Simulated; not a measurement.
**RhTe (CsCl type): response to moved atoms and strain**

How does RhTe (CsCl type) push back when it is distorted? Each run changes the relaxed cell in one way. The cell was built by placing the elements on the sites of a structure type; the runs don't test whether it is the stable form.

Method: DFT PBEsol, scalar-relativistic, plane waves, PAW.

## (1) The system as given

The structure is cubic, space group Pm-3m (No. 221). The conventional cell has a = 3.304 Å, b = 3.304 Å, c = 3.304 Å, α = 90.00°, β = 90.00°, γ = 90.00°. Rh (site symmetry m-3m) has 8 Te at 2.86 Å as nearest neighbours. Te (site symmetry m-3m) has 8 Rh at 2.86 Å as nearest neighbours.

Coordinates:

```cif
data_structure
_symmetry_space_group_name_H-M 'Pm-3m'
_symmetry_Int_Tables_number 221
_cell_length_a 3.3043
_cell_length_b 3.3043
_cell_length_c 3.3043
_cell_angle_alpha 90.000
_cell_angle_beta 90.000
_cell_angle_gamma 90.000
_cell_volume 36.08
loop_
_atom_site_label
_atom_site_type_symbol
_atom_site_symmetry_multiplicity
_atom_site_Wyckoff_symbol
_atom_site_fract_x
_atom_site_fract_y
_atom_site_fract_z
_atom_site_occupancy
Rh1 Rh 1 a 0.00000 0.00000 0.00000 1
Te1 Te 1 b 0.50000 0.50000 0.50000 1
```

This cell comes from an earlier session at PBEsol: 18.039 Å³/atom at 0.01 GPa, on a 10×10×10 mesh.

The changes: atom 2 (Te) moved 0.05 Å along z; strain e5 = +0.03, atoms carried along.

## (2) Atom 2 (Te) moved 0.05 Å along z

File input.yaml:

```yaml
crystal:
  lattice:
    - [3.3043320809, 0.0, 0.0]
    - [0.0, 3.3043320809, 0.0]
    - [0.0, 0.0, 3.3043320809]
  atoms:
    - { symbol: Rh, position: [0.0, 0.0, 0.0] }
    - { symbol: Te, position: [0.5, 0.5, 0.515131651] }
basis:
  ecutwfc: 420
  ecutrho_ratio: 4
kpoints:
  mp_grid: { grid: [10, 10, 10] }
hamiltonian:
  xc: pbesol
scf:
  occupations: { method: gaussian, width: 0.05 }
output:
  forces: true
  stress: true
  eigenvalues: true
```

The log of the run:

```text
Warning: RAYON_NUM_THREADS=4 ignored (pool sized by the plan → 4); use --threads N
Engine: dft, aarch64-unknown-linux-gnu
Pseudopotentials: kind: paw
Pseudopotential: Rh, paw, valence charge 17, recommended cutoff 420 eV (normal), Rh.paw
Pseudopotential: Te, paw, valence charge 16, recommended cutoff 420 eV (normal), Te.paw
Functional definition: PBEsol
  exchange = pbesol_x
  correlation = pbesol_c
Crystal: 2 atoms, lattice volume = 36.079 Å³
Basis set: ecut = 420 eV, 739 PW (Γ), exchange–correlation on 48×48×48 points (8 copies of the dense FFT grid, shifted against one another)
Bands: 21, of which v1, the nominal top of the filled ones, is band 17 counted from 1 (16 counted from 0)
Symmetry: 8 space group operations
Space group: P4mm (ITA 99), of the structure as read, at distance tolerance 3.3e-5 Å
k-points: 126 of 1000 (time reversal used)
Non-local potential: Rh, projectors of the file, l = 0: 3, l = 1: 2, l = 2: 2, l = 3: 1
Non-local potential: Te, projectors of the file, l = 0: 2, l = 1: 2, l = 2: 2, l = 3: 2
PAW form: soft (Blöchl's): semilocal exchange-correlation on the pseudo side does not see the compensation charge
PAW frozen core: Rh, regenerated for the run's functional, and the local potential with it (the file was generated under x = pbe(κ = 0.804, μ = 0.2195149727645171), c = pbe(β = 0.06672455060314922))
PAW frozen core: Te, regenerated for the run's functional, and the local potential with it (the file was generated under x = pbe(κ = 0.804, μ = 0.2195149727645171), c = pbe(β = 0.06672455060314922))
PAW one-centre angular grid: Rh, 590 points (default); XC on 64 Gauss nodes
PAW one-centre angular grid: Te, 590 points (default); XC on 64 Gauss nodes
Initial density: superposition of atomic densities (neutral atoms: chi_scale 0, normalization atom), corrected by the library's trained network
Initial wavefunctions: pseudopotential atomic-orbital guess
Functional: x = pbesol(κ = 0.804, μ = 0.12345679012345678), c = pbesol(β = 0.046)
SCF iter   1: F=—  HF=-13240.289776 eV  |F-HF|=—  |Δ(HF+E_count)|=         —  Δρ=9.08e-3  dr2=3.75e-2  ethr=1.77e-3  ⟨swp⟩=5.5  Hψ=11870  notcnv=0
preconditioner: auto → none  [insulator: Δε(μ)=0.063 eV  Ē_g=9.097 eV  σ=0.050 eV  W_gap=0.63  n_scr=6 (ndim 8)  ℏωp=23.9 eV  f_vac=0.000  D(μ)=1.41/eV (n_scr^D=6)  ε∞_Penn≈7.9]
SCF iter   2: F=—  HF=-13240.283475 eV  |F-HF|=—  |Δ(HF+E_count)|=   6.30e-3  Δρ=2.60e-3  dr2=3.22e-3  ethr=1.14e-4  ⟨swp⟩=2.1  Hψ=4426  notcnv=0  defer=36
SCF iter   3: F=—  HF=-13240.282953 eV  |F-HF|=—  |Δ(HF+E_count)|=   5.22e-4  Δρ=6.82e-4  dr2=1.62e-4  ethr=9.75e-6  ⟨swp⟩=1.4  Hψ=2690  notcnv=0  defer=37
SCF iter   4: F=—  HF=-13240.282933 eV  |F-HF|=—  |Δ(HF+E_count)|=   1.99e-5  Δρ=8.67e-5  dr2=1.11e-6  ethr=4.90e-7  ⟨swp⟩=2.1  Hψ=3407  notcnv=0  defer=37
SCF iter   5: F=—  HF=-13240.282934 eV  |F-HF|=—  |Δ(HF+E_count)|=   1.05e-6  Δρ=3.29e-5  dr2=1.15e-7  ethr=3.36e-9  ⟨swp⟩=2.0  Hψ=4684  notcnv=0  defer=37
SCF iter   6: F=-13240.282934 eV  HF=-13240.282934 eV  |F-HF|=6.45e-9  |Δ(HF+E_count)|=   6.02e-8  Δρ=8.00e-6  dr2=1.40e-8  ethr=3.03e-10  ⟨swp⟩=5.9  Hψ=10652  notcnv=0
SCF 1 converged in 6 iterations: F = -13240.282934 eV  dr2 = 1.40e-8
SCF converged after 6 iterations
Free energy (F): -13240.282934 eV
Harris-Foulkes:  -13240.282934 eV  (|F-HF|=6.45e-9)
Internal energy: -13240.281233 eV  (E = F + TS)
E sigma→0 (E₀):  -13240.282083 eV
Entropy (-TS):   -0.001701 eV (-0.851 meV/atom)
Fermi energy:    18.269065 eV
--- Per-component energies (eV) ---
  E_band       = -271.227043
  E_kinetic    = 760.387675
  E_local      = -2511.887749  (includes V_loc(G=0)·N_el)
  E_nonlocal   = 52.788349
  E_hartree    = 1233.540998
  E_xc         = -345.589748
  E_vxc        = -384.219546  (∫ρ·V_xc dr)
  E_paw        = -8110.888068  (= ΣΔE_a)
  E_vpaw       = -655.381144  (= ΣTr[D̂ρ^β])
  E_aug_tail   = 0.000606  (compensation charges beyond the density's cutoff)
  E_ewald      = -4319.284311
  E_core_change = 0.651015  (= ΣΔE_core)
  E_smearing   = -0.001701  (= −TS)
  E_closure    = -0.000000  (closes the sum)
  Σ components = -13240.282934   (vs F -13240.282934, Δ=0.00e0)
--- Forces (eV/Å), atoms counted from 1 ---
  atom   1  Rh    -0.00000000     0.00000000     0.02140510
  atom   2  Te    -0.00000000     0.00000000    -0.02138040
  max |Σ_I F_I| component: 2.47e-5 eV/Å
--- Stress (GPa, compression-positive) ---
        0.093754       0.000000       0.000000
        0.000000       0.093754       0.000000
        0.000000       0.000000       0.157287
  P = ⅓ Tr σ = 0.1149 GPa (1.149 kbar)
--- Band table (eV; the first three rows and the last of 126) ---
  k-point 0: bands = ["-59.6674", "-27.6261", "-27.6261", "-27.6237", "-19.5535", "-19.5533", "-19.5033", "-19.5032", "-19.5032", "3.4767", "14.6594", "14.6678", "16.7758", "16.7758", "16.7917", "17.4857", "17.4857", "17.4870", "21.9722", "25.6945", "25.7123"]
  k-point 1: bands = ["-59.6671", "-27.6282", "-27.6258", "-27.6258", "-19.5533", "-19.5492", "-19.5040", "-19.5040", "-19.5032", "3.6008", "14.3881", "14.7062", "16.2578", "16.2578", "16.7969", "17.0104", "18.1343", "18.1343", "22.5901", "25.5246", "26.2379"]
  k-point 2: bands = ["-59.6666", "-27.6399", "-27.6251", "-27.6251", "-19.5529", "-19.5384", "-19.5060", "-19.5060", "-19.5029", "3.9597", "13.3153", "14.8102", "15.6366", "15.6366", "16.7693", "16.8106", "19.1464", "19.1464", "23.3484", "25.0496", "27.9800"]
  k-point 125: bands = ["-59.6606", "-27.6642", "-27.6642", "-27.6617", "-19.5211", "-19.5210", "-19.5210", "-19.4870", "-19.4869", "8.4817", "11.6757", "11.6757", "11.6826", "17.7658", "17.7678", "19.9263", "19.9263", "19.9874", "20.3887", "20.4475", "20.4475"]
```

Wall time 3.4 s (4 threads of an Arm CPU, shared host); peak memory 0.41 GiB.

Read off: volume 18.039 Å³/atom, pressure 0.11 GPa, no gap.

Forces on the atoms, as numbers:

| atom | x (eV/Å) | y (eV/Å) | z (eV/Å) |
| --- | --- | --- | --- |
| Rh1 | 0.000 | 0.000 | 0.021 |
| Te2 | 0.000 | 0.000 | -0.021 |

## (3) Strain e5 = +0.03, atoms carried along

File input.yaml:

```yaml
crystal:
  lattice:
    - [3.3043320809, 0.0, 0.0495649812]
    - [0.0, 3.3043320809, 0.0]
    - [0.0495649812, 0.0, 3.3043320809]
  atoms:
    - { symbol: Rh, position: [0.0, 0.0, 0.0] }
    - { symbol: Te, position: [0.5, 0.5, 0.5] }
basis:
  ecutwfc: 420
  ecutrho_ratio: 4
kpoints:
  mp_grid: { grid: [10, 10, 10] }
hamiltonian:
  xc: pbesol
scf:
  occupations: { method: gaussian, width: 0.05 }
output:
  forces: true
  stress: true
  eigenvalues: true
```

The log of the run:

```text
Warning: RAYON_NUM_THREADS=4 ignored (pool sized by the plan → 4); use --threads N
[... 7 set-up lines as earlier in the session ...]
Crystal: 2 atoms, lattice volume = 36.071 Å³
Basis set: ecut = 420 eV, 731 PW (Γ), exchange–correlation on 48×48×48 points (8 copies of the dense FFT grid, shifted against one another)
Bands: 21, of which v1, the nominal top of the filled ones, is band 17 counted from 1 (16 counted from 0)
[... 1 set-up line as earlier in the session ...]
Space group: Cmmm (ITA 65), of the structure as read, at distance tolerance 3.3e-5 Å
k-points: 186 of 1000
[... 10 set-up lines as earlier in the session ...]
SCF iter   1: F=—  HF=-13240.285095 eV  |F-HF|=—  |Δ(HF+E_count)|=         —  Δρ=9.09e-3  dr2=3.74e-2  ethr=1.77e-3  ⟨swp⟩=5.5  Hψ=17509  notcnv=0
preconditioner: auto → none  [metal: Δε(μ)=0.003 eV  Ē_g=9.101 eV  σ=0.050 eV  W_gap=0.04  n_scr=8 (ndim 8)  ℏωp=23.9 eV  f_vac=0.000  D(μ)=1.23/eV (n_scr^D=6)  sad-step TF]
SCF iter   2: F=—  HF=-13240.280984 eV  |F-HF|=—  |Δ(HF+E_count)|=   4.11e-3  Δρ=5.53e-3  dr2=1.62e-2  ethr=1.13e-4  ⟨swp⟩=1.9  Hψ=5735  notcnv=0  defer=1
SCF iter   3: F=—  HF=-13240.278309 eV  |F-HF|=—  |Δ(HF+E_count)|=   2.67e-3  Δρ=5.73e-4  dr2=9.19e-5  ethr=4.90e-5  ⟨swp⟩=2.0  Hψ=4875  notcnv=0  defer=1
SCF iter   4: F=—  HF=-13240.278282 eV  |F-HF|=—  |Δ(HF+E_count)|=   2.74e-5  Δρ=1.20e-4  dr2=2.79e-6  ethr=2.78e-7  ⟨swp⟩=2.0  Hψ=6090  notcnv=0  defer=2
SCF iter   5: F=—  HF=-13240.278283 eV  |F-HF|=—  |Δ(HF+E_count)|=   9.76e-7  Δρ=2.87e-5  dr2=1.13e-7  ethr=8.44e-9  ⟨swp⟩=2.0  Hψ=6638  notcnv=0  defer=3
SCF iter   6: F=-13240.278283 eV  HF=-13240.278283 eV  |F-HF|=1.07e-9  |Δ(HF+E_count)|=   6.50e-8  Δρ=2.91e-6  dr2=1.54e-9  ethr=3.03e-10  ⟨swp⟩=5.8  Hψ=15061  notcnv=0
SCF 1 converged in 6 iterations: F = -13240.278283 eV  dr2 = 1.54e-9
SCF converged after 6 iterations
Free energy (F): -13240.278283 eV
Harris-Foulkes:  -13240.278283 eV  (|F-HF|=1.07e-9)
Internal energy: -13240.276790 eV  (E = F + TS)
E sigma→0 (E₀):  -13240.277537 eV
Entropy (-TS):   -0.001493 eV (-0.746 meV/atom)
Fermi energy:    18.256251 eV
--- Per-component energies (eV) ---
  E_band       = -271.070691
  E_kinetic    = 760.396777
  E_local      = -2511.055968  (includes V_loc(G=0)·N_el)
  E_nonlocal   = 52.793095
  E_hartree    = 1233.202388
  E_xc         = -345.590989
  E_vxc        = -384.221631  (∫ρ·V_xc dr)
  E_paw        = -8110.893161  (= ΣΔE_a)
  E_vpaw       = -655.388572  (= ΣTr[D̂ρ^β])
  E_aug_tail   = 0.000626  (compensation charges beyond the density's cutoff)
  E_ewald      = -4319.780572
  E_core_change = 0.651015  (= ΣΔE_core)
  E_smearing   = -0.001493  (= −TS)
  E_closure    = -0.000000  (closes the sum)
  Σ components = -13240.278283   (vs F -13240.278283, Δ=0.00e0)
--- Forces (eV/Å), atoms counted from 1 ---
  atom   1  Rh    -0.00000000     0.00000000    -0.00000000
  atom   2  Te     0.00000000     0.00000000     0.00000000
  max |Σ_I F_I| component: 1.42e-29 eV/Å
--- Stress (GPa, compression-positive) ---
        0.116523       0.000000      -1.553705
        0.000000       0.163763       0.000000
       -1.553705       0.000000       0.116523
  P = ⅓ Tr σ = 0.1323 GPa (1.323 kbar)
--- Band table (eV; the first three rows and the last of 186) ---
  k-point 0: bands = ["-59.6610", "-27.6368", "-27.6190", "-27.6011", "-19.5511", "-19.5507", "-19.5038", "-19.4998", "-19.4967", "3.4797", "14.6746", "14.6800", "16.7418", "16.7941", "16.8580", "17.3894", "17.4675", "17.5564", "21.9920", "25.7212", "25.7220"]
  k-point 1: bands = ["-59.6608", "-27.6390", "-27.6187", "-27.6031", "-19.5509", "-19.5467", "-19.5043", "-19.5006", "-19.4970", "3.6040", "14.4055", "14.7140", "16.2587", "16.2667", "16.8135", "16.9922", "18.1313", "18.1409", "22.6059", "25.5318", "26.2652"]
  k-point 2: bands = ["-59.6602", "-27.6462", "-27.6180", "-27.6069", "-19.5505", "-19.5359", "-19.5056", "-19.5026", "-19.4974", "3.9634", "13.3259", "14.8155", "15.6354", "15.6445", "16.7643", "16.8238", "19.1502", "19.1512", "23.3633", "25.0513", "28.0028"]
  k-point 185: bands = ["-59.6542", "-27.6736", "-27.6572", "-27.6404", "-19.5228", "-19.5194", "-19.5134", "-19.4844", "-19.4829", "8.4889", "11.6576", "11.6753", "11.6999", "17.7702", "17.7730", "19.8176", "19.9977", "20.1698", "20.2823", "20.3868", "20.5125"]
```

Run time: 2.9 s. Hardware: 4 threads of an Arm CPU, shared host; peak memory 0.42 GiB.

Result: volume 18.035 Å³/atom, pressure 0.13 GPa, metallic.

## (4) Results

| change | change of free energy (meV/atom) | largest force (eV/Å) | largest change of stress (GPa) |
| --- | --- | --- | --- |
| atom 2 (Te) moved 0.05 Å along z | 0.26 | 0.021 | 0.14 |
| strain e5 = +0.03, atoms carried along | 2.58 | 0.000 | 1.55 |

Moving atom 2 by 0.05 Å meets a restoring force of 0.021 eV/Å along the move, a force constant of about 0.4 eV/Å². The strain e5 = +0.03 changes that stress component by -1.55 GPa (compression positive), a ratio of 52 GPa; that is a secant over a finite strain with the atoms carried along, not the elastic constant. Not one of these changes lowers the energy. Spin polarisation wasn't allowed in this run. Spin–orbit coupling is left out, and it can open a gap where p bands of these elements cross.
